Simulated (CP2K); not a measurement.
**GFN2-xTB run of C2H7BO (SMILES CCBO)**

Aim: the energy change on altering one bond length of C2H7BO at GFN2-xTB, from 2 runs. 

The calculation is run with CP2K 2026.2.

3 further runs of the same task are left out: 1 that didn't finish, 2 set aside as unsound or not needed.

## 1. The structure to begin with

C2H7BO: 11 atoms, total charge 0, spin state singlet. As SMILES, `CCBO`. The coordinates come from a PBE0-D4/def2-TZVP relaxation. This is one conformer, not always the lowest.

Bond lengths: C1–C2 1.528 Å, C2–B3 1.569 Å, B3–O4 1.355 Å, C1–H5 1.093 Å, C1–H6 1.092 Å, C1–H7 1.093 Å, C2–H8 1.098 Å, C2–H9 1.101 Å, B3–H10 1.202 Å, O4–H11 0.962 Å. Some angles: C1–C2–B3 114.3°, C2–B3–O4 123.5°, C1–C2–H8 110.4°, C1–C2–H9 108.7°, B3–C2–H8 111.8°, B3–C2–H9 105.8°, C2–C1–H5 111.4°, C2–C1–H6 111.9°, C2–C1–H7 111.0°, C2–B3–H10 121.4°.

## 2. A single-point energy at GFN2-xTB

File mol.inp:

```
&GLOBAL
   PROJECT mol
   RUN_TYPE ENERGY
   PRINT_LEVEL MEDIUM
&END GLOBAL
&FORCE_EVAL
   METHOD Quickstep
   &DFT
      CHARGE 0
      MULTIPLICITY 1
      &QS
         METHOD XTB
         EPS_DEFAULT 1.0E-10
         &XTB
            GFN_TYPE TBLITE
            &TBLITE
               METHOD GFN2
            &END TBLITE
            CHECK_ATOMIC_CHARGES F
         &END XTB
      &END QS
      &POISSON
         PERIODIC NONE
         POISSON_SOLVER ANALYTIC
      &END POISSON
      &SCF
         SCF_GUESS ATOMIC
         EPS_SCF 1.0E-07
         MAX_SCF 150
         ADDED_MOS 4
         &DIAGONALIZATION
            ALGORITHM STANDARD
         &END DIAGONALIZATION
         &MIXING
            METHOD DIRECT_P_MIXING
            ALPHA 0.4
         &END MIXING
         &SMEAR ON
            METHOD FERMI_DIRAC
            ELECTRONIC_TEMPERATURE [K] 300
         &END SMEAR
      &END SCF
      &PRINT
         &MOMENTS
            PERIODIC F
            REFERENCE COM
            MAX_MOMENT 1
         &END MOMENTS
         &MO ON
            ENERGIES T
            OCCUPATION_NUMBERS T
            NDIGITS 6
            &EACH
               QS_SCF 0
            &END EACH
            ADD_LAST NUMERIC
         &END MO
         &HIRSHFELD OFF
         &END HIRSHFELD
      &END PRINT
   &END DFT
   &SUBSYS
      &CELL
         ABC [angstrom] 10.9 12.5 10.5
         PERIODIC NONE
      &END CELL
      &COORD
         C      4.608700     7.846750     5.216950
         C      5.016800     6.406350     5.521550
         B      6.009100     5.783050     4.477850
         O      5.940100     4.498150     4.054650
         H      4.041300     7.911350     4.284950
         H      3.986800     8.269950     6.009150
         H      5.487200     8.486750     5.105250
         H      4.127600     5.778050     5.663150
         H      5.545200     6.385050     6.487150
         H      6.913200     6.424450     4.012850
         H      5.203400     4.013250     4.438450
      &END COORD
   &END SUBSYS
&END FORCE_EVAL
```

Run with:

```sh
OMP_NUM_THREADS=1 cp2k.psmp -i mol.inp > mol.out 2>&1
```

Output:

```text
CP2K| version string:                                       CP2K version 2026.2
[...]
 GLOBAL| Method name                                                        CP2K
[...]
 GLOBAL| Run type                                                         ENERGY
[...]
                             - Atoms:                                         11
[...]
                             - Spherical basis functions:                     23
[...]
 Number of electrons:                                                         24
[...]
  *** SCF run converged in    16 steps ***
[...]
  Fermi energy:                                                -0.22865699489779
[...]
 TB_DIPOLE| Moment [Debye]         -0.92520171      -0.42006814       0.69285500
 TB_DIPOLE| Derivative [a.u.]       0.00000000       0.00000000       0.00000000
[...]
 ENERGY| Total FORCE_EVAL ( QS ) energy [hartree]            -13.183158575384752
[...]
```

Wall time 1.5 s (1 thread of Intel Xeon at 2.50GHz (Skylake/Cascade Lake), shared host); peak memory 0.19 GiB.

## 3. The distorted shape at the same level

Changes to mol.inp since step 2:

```diff
@@ -1,6 +1 @@
-&GLOBAL
-   PROJECT mol
-   RUN_TYPE ENERGY
-   PRINT_LEVEL MEDIUM
-&END GLOBAL
 &FORCE_EVAL
@@ -63,3 +58,3 @@
       &CELL
-         ABC [angstrom] 10.9 12.5 10.5
+         ABC [angstrom] 10.9 12.7 10.5
          PERIODIC NONE
@@ -67,13 +62,13 @@
       &COORD
-         C      4.608700     7.846750     5.216950
-         C      5.016800     6.406350     5.521550
-         B      6.009100     5.783050     4.477850
-         O      5.940100     4.498150     4.054650
-         H      4.041300     7.911350     4.284950
-         H      3.986800     8.269950     6.009150
-         H      5.487200     8.486750     5.105250
-         H      4.127600     5.778050     5.663150
-         H      5.545200     6.385050     6.487150
-         H      6.913200     6.424450     4.012850
-         H      5.203400     4.013250     4.438450
+         C      4.608700     7.850756     5.216950
+         C      5.016800     6.410356     5.521550
+         B      6.009100     5.787055     4.477850
+         O      5.940100     4.502155     4.054650
+         H      4.041300     7.915356     4.284950
+         H      3.986800     8.273956     6.009150
+         H      5.750735     8.682744     5.071742
+         H      4.127600     5.782055     5.663150
+         H      5.545200     6.389056     6.487150
+         H      6.913200     6.428455     4.012850
+         H      5.203400     4.017255     4.438450
       &END COORD
@@ -81 +76,7 @@
 &END FORCE_EVAL
+
+&GLOBAL
+   PROJECT mol
+   RUN_TYPE ENERGY
+   PRINT_LEVEL MEDIUM
+&END GLOBAL
```

Run with:

```sh
OMP_NUM_THREADS=1 cp2k.psmp -i mol.inp -o mol.out
```

Output:

```text
CP2K| version string:                                       CP2K version 2026.2
[...]
 GLOBAL| Method name                                                        CP2K
[...]
 GLOBAL| Run type                                                         ENERGY
[...]
                             - Atoms:                                         11
[...]
                             - Spherical basis functions:                     23
[...]
 Number of electrons:                                                         24
[...]
  *** SCF run converged in    17 steps ***
[...]
  Fermi energy:                                                -0.23012200096439
[...]
 TB_DIPOLE| Moment [Debye]         -1.18731186      -0.75038025       0.72944667
 TB_DIPOLE| Derivative [a.u.]       0.00000000       0.00000000       0.00000000
[...]
 ENERGY| Total FORCE_EVAL ( QS ) energy [hartree]            -13.148002651335227
[...]
```

It took 1.2 s on 1 thread of Intel Xeon at 2.50GHz (Skylake/Cascade Lake), shared host; peak memory 0.19 GiB.

## 4. What came out

At GFN2-xTB:

| quantity | value |
| --- | --- |
| first shape: total energy | -13.18316 Eh |
| first shape: dipole moment (from atomic charges alone) | 1.23 D |
| first shape: HOMO energy | -10.79 eV |
| first shape: LUMO energy | -5.33 eV |
| first shape: HOMO–LUMO gap | 5.47 eV |
| first shape: dispersion energy | -11.17 kJ/mol |
| distorted shape: total energy | -13.14800 Eh |
| distorted shape: dipole moment (from atomic charges alone) | 1.58 D |
| distorted shape: HOMO energy | -10.83 eV |
| distorted shape: LUMO energy | -5.37 eV |
| distorted shape: HOMO–LUMO gap | 5.47 eV |
| distorted shape: dispersion energy | -12.03 kJ/mol |
| energy change with the C1–H7 bond stretched from 1.093 to 1.420 Å | 0.957 eV |

**Reading.** With the C1–H7 bond stretched from 1.093 to 1.420 Å the energy rises by 0.96 eV (92.3 kJ/mol). The first shape isn't relaxed at this level, so the change isn't measured from a minimum. The dipole (first shape) comes from point charges on the atoms alone, without atomic dipoles, so it is partial. The dipole (distorted shape) comes from point charges on the atoms alone, without atomic dipoles, so it is partial.
